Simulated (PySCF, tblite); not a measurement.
**C₂H₉B₃N₃ radical: geometry, infrared bands and EPR parameters**

Aim: predict the infrared bands and EPR parameters of C₂H₉B₃N₃ radical (`CB1NBN[B]N1C`).

Computed with tblite 0.8.0 and PySCF 2.14.0, with density-fitted response routines of our own, on a single molecule in the gas phase. Atoms are numbered from 0 throughout.

### Step 1. The molecule as given

17 atoms, charge 0, multiplicity 2; geometry from: force field or distance geometry start.

Bonds of the start (Å): C0–B1 1.57, B1–N2 1.55, N2–B3 1.52, B3–N4 1.53, N4–B5 1.54, B5–N6 1.54, N6–C7 1.47, N6–B1 1.53, C0–H8 1.11, C0–H9 1.11, C0–H10 1.11, N2–H11 1.05, B3–H12 1.17, N4–H13 1.03, C7–H14 1.11, C7–H15 1.12, C7–H16 1.11.

### Step 2. Relaxing the molecule with GFN2-xTB

What the job is given:

```
{"job": {"kind": "relax", "xc": "GFN2-xTB", "basis": "xTB"}, "charge": 0, "multiplicity": 2}
C     -0.492300     2.241800    -0.516700
B     -0.043400     0.779600    -0.143800
N      1.146600     0.568800     0.830800
B      2.081700    -0.436500     0.175700
N      1.534400    -1.758200    -0.370500
B      0.344400    -1.392900    -1.275500
N     -0.743500    -0.430100    -0.778200
C     -1.596100    -1.098700     0.215300
H     -1.558800     2.379300    -0.228300
H      0.118900     2.988500     0.024200
H     -0.394400     2.391300    -1.611500
H      0.749400     0.119500     1.689900
H      3.234500    -0.214600     0.135800
H      1.160600    -2.298100     0.428400
H     -2.116900    -1.964100    -0.255500
H     -2.401900    -0.407200     0.568000
H     -1.030300    -1.456400     1.101900
```

Started as:

```
$ OMP_NUM_THREADS=1 python probes_run.py task.json out
```

This one command runs all jobs of the session in turn.

Output:

```text
step      E/eV     max force
  0    -578.72568    2.341
  1    -579.04540    1.517
  2    -579.28501    0.902
  3    -579.31404    0.461
  4    -579.34094    0.466
  5    -579.36202    0.490
  6    -579.41242    0.660
  7    -579.47236    0.910
  8    -579.56407    1.339
  9    -579.67249    1.781
 10    -579.84288    2.135
 11    -580.08439    2.015
 12    -580.38382    1.999
 13    -579.41601   12.583
 14    -580.52249    1.406
 15    -580.60618    0.932
 16    -580.76845    1.015
 17    -580.88704    1.744
 18    -581.00497    1.898
 19    -581.29323    1.413
 20    -581.44998    1.250
 21    -581.54555    1.969
 22    -581.76973    1.526
 23    -581.94920    1.164
 24    -582.10934    1.175
 25    -582.24103    1.488
 26    -582.38800    1.659
 27    -582.50992    2.328
 28    -582.62124    1.453
 29    -582.71819    0.684
 30    -582.76834    0.514
 31    -582.79897    0.267
 32    -582.80949    0.279
 33    -582.82075    0.215
 34    -582.83201    0.238
 35    -582.84360    0.255
 36    -582.85387    0.256
 37    -582.86567    0.297
 38    -582.88219    0.372
 39    -582.90452    0.396
 40    -582.92771    0.377
 41    -582.94614    0.320
 42    -582.96004    0.238
 43    -582.97371    0.291
 44    -582.98718    0.260
 45    -582.99950    0.304
 46    -583.01087    0.280
 47    -583.02171    0.271
 48    -583.03185    0.219
 49    -583.04183    0.191
 50    -583.05101    0.216
 51    -583.05885    0.194
 52    -583.06606    0.206
 53    -583.07504    0.284
 54    -583.08752    0.295
 55    -583.10276    0.337
 56    -583.11525    0.288
 57    -583.12343    0.174
 58    -583.12912    0.185
 59    -583.13652    0.223
 60    -583.14621    0.378
 61    -583.15645    0.334
 62    -583.16344    0.343
 63    -583.16951    0.237
 64    -583.17552    0.195
 65    -583.18118    0.194
 66    -583.18384    0.274
 67    -583.18592    0.190
 68    -583.18762    0.121
 69    -583.18976    0.078
 70    -583.19110    0.088
 71    -583.19208    0.073
 72    -583.19287    0.064
 73    -583.19365    0.055
 74    -583.19428    0.044
 75    -583.19484    0.042
 76    -583.19534    0.052
 77    -583.19574    0.061
 78    -583.19608    0.057
 79    -583.19644    0.045
 80    -583.19685    0.036
 81    -583.19728    0.044
 82    -583.19769    0.050
 83    -583.19812    0.048
 84    -583.19866    0.046
 85    -583.19930    0.047
 86    -583.19993    0.059
 87    -583.20049    0.066
 88    -583.20110    0.065
 89    -583.20184    0.077
 90    -583.20277    0.076
 91    -583.20386    0.109
 92    -583.20507    0.118
 93    -583.20615    0.103
 94    -583.20701    0.077
 95    -583.20772    0.069
 96    -583.20844    0.070
 97    -583.20929    0.080
 98    -583.21022    0.077
 99    -583.21117    0.067
100    -583.21219    0.068
101    -583.21343    0.071
102    -583.21497    0.098
103    -583.21504    0.171
104    -583.21764    0.098
105    -583.21877    0.085
106    -583.22128    0.108
107    -583.22217    0.097
108    -583.22349    0.077
109    -583.22420    0.069
110    -583.22521    0.080
111    -583.22641    0.097
112    -583.22748    0.088
113    -583.22744    0.117
114    -583.22840    0.043
115    -583.22864    0.046
116    -583.22896    0.042
117    -583.22913    0.038
118    -583.22941    0.034
119    -583.22967    0.040
120    -583.22994    0.036
121    -583.23018    0.038
122    -583.23041    0.031
123    -583.23060    0.034
124    -583.23076    0.045
125    -583.23097    0.031
126    -583.23124    0.041
127    -583.23149    0.040
128    -583.23181    0.042
129    -583.23219    0.039
130    -583.23252    0.063
131    -583.23274    0.065
132    -583.23303    0.034
133    -583.23324    0.028
134    -583.23341    0.027
135    -583.23356    0.031
136    -583.23375    0.025
137    -583.23390    0.026
138    -583.23387    0.067
139    -583.23402    0.017
140    -583.23405    0.016
141    -583.23411    0.014
142    -583.23417    0.016
143    -583.23421    0.017
144    -583.23425    0.016
145    -583.23429    0.021
146    -583.23433    0.022
147    -583.23441    0.024
148    -583.23455    0.028
149    -583.23474    0.032
150    -583.23495    0.035
151    -583.23514    0.030
152    -583.23531    0.029
153    -583.23552    0.027
154    -583.23563    0.030
155    -583.23568    0.035
156    -583.23574    0.019
157    -583.23579    0.020
158    -583.23584    0.021
159    -583.23588    0.015
160    -583.23590    0.009
```

Relaxation path: (not every step is listed)

```
step  energy from step 0 (eV)  largest force (eV/Å)
   0                   0.0000                2.3412
   1                  -0.3197                1.5166
   2                  -0.5593                0.9017
   3                  -0.5884                0.4612
   4                  -0.6153                0.4661
   5                  -0.6363                0.4902
   6                  -0.6867                0.6599
   7                  -0.7467                0.9095
   8                  -0.8384                1.3392
  22                  -3.0440                1.5261
  36                  -4.1282                0.2561
  50                  -4.3253                0.2156
  64                  -4.4498                0.1952
  78                  -4.4704                0.0574
  92                  -4.4794                0.1177
 106                  -4.4956                0.1085
 120                  -4.5043                0.0361
 134                  -4.5077                0.0269
 148                  -4.5089                0.0279
 155                  -4.5100                0.0352
 156                  -4.5101                0.0194
 157                  -4.5101                0.0200
 158                  -4.5102                0.0212
 159                  -4.5102                0.0147
 160                  -4.5102                0.0088
```

Close pairs (by a distance rule), those that changed most:

```
  bond  before (Å)  after (Å)  change (Å)
 B1–N2       1.553      1.421      -0.132
 N4–B5       1.539      1.417      -0.122
 B5–N6       1.536      1.419      -0.117
 B3–N4       1.531      1.417      -0.114
 N2–B3       1.521      1.414      -0.107
 B1–N6       1.535      1.428      -0.107
N2–H11       1.048      1.009      -0.039
C7–H15       1.119      1.093      -0.026
```

The end geometry stands in the next job.

### Step 3. Infrared spectrum with GFN2-xTB

What the job is given:

```
{"job": {"kind": "ir", "xc": "GFN2-xTB", "basis": "xTB"}, "charge": 0, "multiplicity": 2}
C     -0.787749     1.901814     0.118649
B      0.072862     0.561759     0.070046
N      1.482884     0.597424     0.239341
B      2.311789    -0.547720     0.210035
N      1.661182    -1.788297    -0.004364
B      0.258516    -1.888502    -0.180329
N     -0.534693    -0.712832    -0.142491
C     -1.977615    -0.791057    -0.320840
H     -1.529742     1.871446     0.915587
H     -0.173468     2.785037     0.283499
H     -1.337164     2.057866    -0.808808
H      1.913790     1.497017     0.389420
H      3.476321    -0.476357     0.354350
H      2.230478    -2.621326    -0.030339
H     -2.280316    -1.827165    -0.473080
H     -2.294887    -0.205543    -1.187440
H     -2.499185    -0.401534     0.556854
```

Output:

```text
mode    cm-1     km/mol
  1      88.8      0.10
  2     105.6      0.02
  3     143.4      0.62
  4     194.1      0.11
  5     260.7      0.53
  6     321.6      1.24
  7     347.2      0.10
  8     352.4      1.12
  9     420.8      0.49
 10     474.2      0.87
 11     511.8     32.72
 12     665.2      8.10
 13     682.7      2.21
 14     705.7      1.38
 15     711.9      0.11
 16     805.7    189.70
 17     862.1      2.11
 18     873.1    104.71
 19     968.5      6.08
 20    1009.0      7.16
 21    1024.1      3.92
 22    1084.9     39.47
 23    1106.1      0.16
 24    1165.3     13.91
 25    1177.4      6.18
 26    1205.2      0.64
 27    1293.5      1.75
 28    1311.4     20.77
 29    1375.9    497.28
 30    1395.9    287.19
 31    1400.1    336.73
 32    1417.0     30.03
 33    1485.9      2.21
 34    1492.8     14.11
 35    1511.7      1.24
 36    1512.0      0.77
 37    2575.4    260.69
 38    2947.0     45.13
 39    2966.6     42.15
 40    2995.7     46.65
 41    3003.9     51.74
 42    3013.6     55.05
 43    3025.8     37.33
 44    3441.5      4.62
 45    3457.3      4.18
```

Which atoms move in the most intense modes:

```
cm⁻¹  km/mol                                  atoms
 806   189.7  H12 46 %, B3 21 %, H11 13 %, H13 10 %
 873   104.7    H10 27 %, H8 27 %, B1 20 %, C0 17 %
1376   497.3     B3 24 %, B1 22 %, N4 19 %, N6 17 %
1396   287.2    H8 18 %, H10 18 %, C0 14 %, H9 14 %
1400   336.7             N2 21 %, H10 11 %, H8 11 %
2575   260.7                               H12 92 %
3004    51.7                      H8 49 %, H10 42 %
3014    55.0             H10 34 %, H9 30 %, H8 27 %
```

### Step 4. g tensor and hyperfine couplings: B3LYP/pcH-1

The job, as its differences from that of step 3:

```diff
@@ -1,2 +1,2 @@
-{"job": {"kind": "ir", "xc": "GFN2-xTB", "basis": "xTB"}, "charge": 0, "multiplicity": 2}
+{"job": {"kind": "epr", "basis": "pcH-1"}, "charge": 0, "multiplicity": 2}
 C     -0.787749     1.901814     0.118649
```

With the program's defaults for keys left out, this is: UKS B3LYP, pcH-1 on B C H N, non-relativistic, mean-field spin-orbit, GIAO.

Output:

```text
UKS, coarse grid
  cycle   1  E = -320.55379836  |g| = 4.73e-01
  cycle   2  E = -320.47432960  |g| = 6.43e-01
  cycle   3  E = -320.65728583  |g| = 6.31e-02
  cycle   4  E = -320.65864873  |g| = 3.10e-02
  cycle   5  E = -320.65907227  |g| = 6.60e-03
  cycle   6  E = -320.65909095  |g| = 2.78e-03
  cycle   7  E = -320.65909472  |g| = 1.11e-03
  cycle   8  E = -320.65909533  |g| = 3.89e-04
UKS, final grid
  cycle   1  E = -320.65911184  |g| = 4.87e-04
  cycle   2  E = -320.65911168  |g| = 7.85e-04
  cycle   3  E = -320.65911196  |g| = 7.35e-05
  cycle   4  E = -320.65911196  |g| = 2.74e-05
E = -320.65911196 Eh   <S^2> = 0.7520 (exact 0.7500)
g shifts (ppm)      1          2          3
  rmc          -107       -107       -107
  gc             14         21          7
  oz_so        -978       -198         83
  total       -1071       -283        -18
hyperfine (MHz)  atom isotope    a_iso     a_fc   dipolar eigenvalues
    0   13C       6.04       6.04     -0.61     -0.59      1.20
    1   11B      12.41      12.41     -2.24     -1.84      4.08
    2   14N      -0.67      -0.67     -0.69      0.14      0.56
    3   11B      20.44      20.44     -2.49     -2.33      4.81
    4   14N      15.79      15.79     -3.83     -1.71      5.53
    5   11B     516.88     516.88    -39.64    -34.81     74.45
    6   14N      13.09      13.09     -3.91     -1.44      5.36
    7   13C      31.71      31.71     -2.11     -2.02      4.13
    8    1H      -0.06      -0.06     -0.99     -0.70      1.69
    9    1H       3.43       3.43     -0.76     -0.53      1.29
   10    1H      -0.05      -0.05     -0.99     -0.70      1.69
   11    1H       1.13       1.13     -1.03     -0.45      1.47
   12    1H       5.94       5.94     -1.77     -1.22      2.98
   13    1H      25.61      25.61     -7.58     -5.73     13.31
   14    1H      -1.21      -1.21     -6.29     -2.70      8.99
   15    1H      -1.18      -1.18     -2.32     -2.01      4.33
   16    1H      -1.19      -1.19     -2.32     -2.01      4.33
```

It took 2.7 min on 1 thread of Intel Xeon at 2.50GHz, shared host; peak memory 0.97 GiB.

Principal g values 2.00125, 2.00204, 2.00230; g(iso) = 2.00186, against 2.00232 for a free electron.

Hyperfine couplings; where a row names several nuclei, a(iso) is their mean (it holds for fast rotation or exchange) and the dipolar term the largest among them:

```csv
nuclei,isotope,a(iso) (MHz),"a(iso) (G, at g = 2.0023)",largest dipolar term (MHz)
B5,11B,516.9,184.4,74.4
C7,13C,31.7,11.3,4.1
H13,1H,25.6,9.1,13.3
B3,11B,20.4,7.3,4.8
N4,14N,15.8,5.6,5.5
N6,14N,13.1,4.7,5.4
B1,11B,12.4,4.4,4.1
C0,13C,6.0,2.2,1.2
H12,1H,5.9,2.1,3.0
"H14, H15, H16",1H,-1.2,-0.4,9.0
H11,1H,1.1,0.4,1.5
"H8, H9, H10",1H,1.1,0.4,1.7
N2,14N,-0.7,-0.2,-0.7
```

Mulliken spin populations:

C0 0.00; B1 0.03; N2 -0.01; B3 0.03; N4 -0.02; B5 0.98; N6 -0.02; C7 0.00; H8 0.00; H9 0.00; H10 0.00; H11 0.00; H12 0.00; H13 0.00; H14 0.00; H15 0.00; H16 0.00

In first order the couplings over 0.8 MHz of 11B, 1H, 14N give 17860 distinct lines over 623.2 G, if the averaged nuclei exchange fast.

The fields below are evaluated on a grid from the run's orbitals.

ELF in a plane through or near 13 of the atoms.

Ten even steps from ' ' (0.00) to '@' (1.00):
```
                                                        
                                                        
                                                        
                            ..%%@@%%++                  
                  ==@@@@--  --@@@@@@%%::                
        ::++--    ##@@@@%%  ..@@@@@@##::                
      --@@@@@@..  ++@@@@##....**%%**++--..              
    ..%%@@@@@@%%::++**--##++==%%--##++**::              
    ::@@@@@@@@@@..##%%::@@::++##@@++++==..              
      **@@@@@@::**..==----..------..                    
          ..::++####::  ..##@@##..                      
            --**..--**::****%%++##==**++..              
        ::%%@@@@++##%%::::%%**%%++**--++::              
        --@@@@@@++==++..::++::::##**++--..              
          **%%==  --%%@@@@%%  --@@@@@@==                
                  ++@@@@@@%%  ==@@@@@@##                
                ..##@@@@@@##    ##@@%%--                
                  ..==**++::                            
                                                        
                                                        
```
The map spans 12.0 Å across and 10.4 Å up, centred on the molecule. Atoms in the plane (x, y in Å): C0 (1.4, 1.5), B1 (0.1, 0.6), N2 (-1.2, 1.1), B3 (-2.4, 0.4), N4 (-2.2, -1.0), B5 (-0.9, -1.7), N6 (0.2, -0.9), C7 (1.5, -1.5), H9 (1.2, 2.5), H11 (-1.2, 2.1), H12 (-3.4, 0.9), H13 (-3.1, -1.6), H14 (1.4, -2.6).

log10 of the density (e/Å³) in the same plane.

Ten even steps from '0' (-4.0) to '9' (1.8):
```
0000000000000000000000000000
0000000000000000000000000000
0000000000000012221100000000
0000000001222233443220000000
0000111123444345655431000000
0001223335665446776542100000
0012344445776556776543200000
0123456656787666797653210000
0123467667777787666543200000
0123456696666676554432100000
0012345676655676554432100000
0001345788666797666543200000
0001346777787777797653210000
0001345666676656676543100000
0000234445566555676542100000
0000012334455444565431000000
0000000123333333444320000000
0000000012222222222100000000
0000000001111111110000000000
0000000000000000000000000000
```
The map spans 12.0 Å across and 10.4 Å up, centred on the molecule. Atoms in the plane (x, y in Å): C0 (1.4, 1.5), B1 (0.1, 0.6), N2 (-1.2, 1.1), B3 (-2.4, 0.4), N4 (-2.2, -1.0), B5 (-0.9, -1.7), N6 (0.2, -0.9), C7 (1.5, -1.5), H9 (1.2, 2.5), H11 (-1.2, 2.1), H12 (-3.4, 0.9), H13 (-3.1, -1.6), H14 (1.4, -2.6).

On the surface of density 0.002 e/bohr³ the electrostatic potential runs from -0.77 V near B5 to 1.62 V near H11.

The spin density lies nearest to B5 80 %.

### Step 5. Outcome

| quantity | value |
| --- | --- |
| strongest single infrared mode (GFN2-xTB) | 1376 cm⁻¹, 497 km/mol |
| zero-point energy (GFN2-xTB) | 84.2 kcal/mol |
| g(iso) (B3LYP) | 2.00186 |
| ⟨S²⟩ | 0.752 (exact 0.75) |
| largest a(iso) (averaged by class) | 11B on B5, 516.9 MHz |
| surface potential, least and greatest | -0.77 V and 1.62 V |

In words: Over 160 steps the energy fell by 4.510 eV; of the close pairs, B1–N2 changed most, 1.553 to 1.421 Å. No mode is imaginary among the 45: a minimum at this level. The strongest single mode, at 1376 cm⁻¹, is spread over several atoms, B3, B1, N4, N6 among them. Unscaled tight-binding wavenumbers are off by several per cent, some by more. Its intensities can rank the bands wrongly. Most of the unpaired spin sits on B5 (0.98 e). The isotropic g lies 0.5 ppt below the free-electron value.
